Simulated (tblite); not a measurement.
# GaClF2 (SMILES [F][Ga]([F])[Cl]): GFN1-xTB

Wanted: a structure relaxation of GaClF2. 

The results are computed with tblite 0.8.0.

10 further runs of the same task are left out: 10 set aside as unsound or not needed.

### Step 1. The system as given

GaClF2 has 4 atoms, charge 0, and is taken as a singlet. SMILES: `[F][Ga]([F])[Cl]`. Geometry: a GFN2-xTB relaxation, a rough one for these elements and not checked as a minimum. The run starts from this shape.

Bond lengths: F1–Ga2 1.748 Å, Ga2–F3 1.750 Å, Ga2–Cl4 2.068 Å. Angles: F1–Ga2–F3 108.4°, F1–Ga2–Cl4 125.8°, F3–Ga2–Cl4 125.8°.

### Step 2. A geometry optimisation at GFN1-xTB

Contents of start.xyz:

```xyz
4

F     -0.840500    -0.488150     1.457220
Ga     0.002360    -0.001150     0.005580
F      1.639210    -0.615260     0.083900
Cl    -0.801070     1.104560    -1.546700
```

Contents of calc.py:

```python
import json
import numpy as np
from tblite.interface import Calculator
from tblite.interface import symbols_to_numbers
from scipy.optimize import minimize

symbols = list(map(str, np.loadtxt("start.xyz", skiprows=2, usecols=0, dtype=str, ndmin=1)))
numbers = np.array(symbols_to_numbers(symbols))
positions = np.loadtxt("start.xyz", skiprows=2, usecols=(1, 2, 3), ndmin=2) / 0.52917721

calc = Calculator("GFN1-xTB", numbers, positions, charge=0, uhf=0)
calc.set("verbosity", 0)
calc.set("accuracy", 0.01)
last, frames, energies, grads = [None], [], [], []

def fun(x):
    calc.update(x.reshape(-1, 3))
    last[0] = calc.singlepoint(last[0])
    return float(last[0].get('energy')), last[0].get('gradient').ravel()

def show(x):
    e, g = fun(x)
    frames.append(x.reshape(-1, 3).tolist())
    energies.append(e)
    grads.append(g.reshape(-1, 3).tolist())
    print(f"{len(energies) - 1:4d} {e:16.9f} {np.abs(g).max():12.3e} {np.linalg.norm(g):12.3e}")

print("step      energy/Eh       max grad     grad norm")
show(positions.ravel())
opt = minimize(fun, positions.ravel(), jac=True, method="BFGS", callback=show, options={"gtol": 3e-05, "maxiter": 500})
print("converged:", opt.success, "-", opt.message)
fun(opt.x)
result = last[0]
final = opt.x.reshape(-1, 3)
print("final geometry (angstrom)")
for s, p in zip(symbols, final * 0.529177210903):
    print(f"{s:<2} {p[0]:12.6f} {p[1]:12.6f} {p[2]:12.6f}")
print(f"E(total): {result.get('energy') * 2625.4996:.8f} kJ/mol")
eps = np.atleast_2d(result.get("orbital-energies")) * 27.211386
occ = np.atleast_2d(result.get("orbital-occupations"))
filled = occ.sum(axis=0) if eps.shape[0] == 1 else occ[0]
homo = np.nonzero(filled > 0.5)[0].max()
print("  MO   occupation   energy/eV")
for i in range(max(0, homo - 4), min(eps.shape[1], homo + 5)):
    print(f"{i + 1:4d} {filled[i]:10.4f} {eps[0, i]:12.4f}")
mu = result.get("dipole") * 2.541746
print(f"|mu|: {np.linalg.norm(mu):.4f} D, components " + " ".join(f"{c:.4f}" for c in mu))
q = result.get("charges")
print("Charges:", " ".join(f"{s}{i + 1}={c:+.4f}" for i, (s, c) in enumerate(zip(symbols, q))))
out = {k: np.asarray(result.get(k)).tolist() for k in ("energy", "gradient", "charges", "dipole", "orbital-energies", "orbital-occupations")}
out.update(symbols=symbols, positions=(positions * 0.529177210903).tolist(), final=final.tolist(), frames=frames, step_energies=energies, grads=grads, success=bool(opt.success))
json.dump(out, open("results.json", "w"))
```

Command:

```console
$ python calc.py
```

Standard output:

```text
step      energy/Eh       max grad     grad norm
   0    -15.993909535    1.974e-02    3.780e-02
   1    -15.995118270    1.321e-02    2.667e-02
   2    -15.996376174    8.190e-03    1.292e-02
   3    -15.996511134    6.547e-03    1.027e-02
   4    -15.996701908    2.591e-03    4.453e-03
   5    -15.996745711    2.059e-03    3.531e-03
   6    -15.996801603    1.984e-03    4.132e-03
   7    -15.996889349    1.557e-03    3.597e-03
   8    -15.996947020    6.175e-04    1.093e-03
   9    -15.996948987    1.393e-04    2.608e-04
  10    -15.996949131    3.125e-05    5.525e-05
  11    -15.996949134    1.514e-05    2.847e-05
converged: True - Optimization terminated successfully.
final geometry (angstrom)
F     -0.869490    -0.454755     1.415194
Ga     0.027346    -0.037442     0.052744
F      1.620506    -0.581967     0.035386
Cl    -0.778363     1.074164    -1.503324
E(total): -41999.98355325 kJ/mol
  MO   occupation   energy/eV
   8     2.0000     -13.9143
   9     2.0000     -13.7418
  10     2.0000     -13.5728
  11     2.0000     -13.5387
  12     2.0000     -13.3784
  13     0.0000      -7.3096
  14     0.0000      -3.9806
  15     0.0000      -2.7841
  16     0.0000      -2.4406
|mu|: 1.2321 D, components -0.4776 0.6618 -0.9230
Charges: F1=-0.3166 Ga2=+0.6806 F3=-0.3166 Cl4=-0.0474
```

Wall time 1.2 s (1 thread of Intel Xeon at 2.70GHz, shared host).

Steps, from the record of the run:

```tsv
step	energy from the first frame kept (eV)	largest force (eV/Å)
0	0.0000	1.3718
1	-0.0329	0.8361
2	-0.0671	0.5610
3	-0.0708	0.4484
4	-0.0760	0.1773
5	-0.0772	0.1123
6	-0.0787	0.1161
7	-0.0811	0.1069
8	-0.0827	0.0424
9	-0.0827	0.0096
10	-0.0827	0.0021
11	-0.0827	0.0011
```

After the run. Bond lengths: F1–Ga2 1.684 Å, Ga2–F3 1.684 Å, Ga2–Cl4 2.075 Å. Angles: F1–Ga2–F3 115.6°, F1–Ga2–Cl4 122.2°, F3–Ga2–Cl4 122.2°.

### Step 3. Outcome

At GFN1-xTB:

| quantity | value |
| --- | --- |
| total energy at the end | -15.99695 Eh |
| dipole moment | 1.23 D |
| HOMO energy | -13.38 eV |
| LUMO energy | -7.31 eV |
| HOMO–LUMO gap | 6.07 eV |

At the final geometry: Bond lengths: F1–Ga2 1.684 Å, Ga2–F3 1.684 Å, Ga2–Cl4 2.075 Å. Angles: F1–Ga2–F3 115.6°, F1–Ga2–Cl4 122.2°, F3–Ga2–Cl4 122.2°. The optimisation took 11 steps and changed the energy by -0.083 eV.
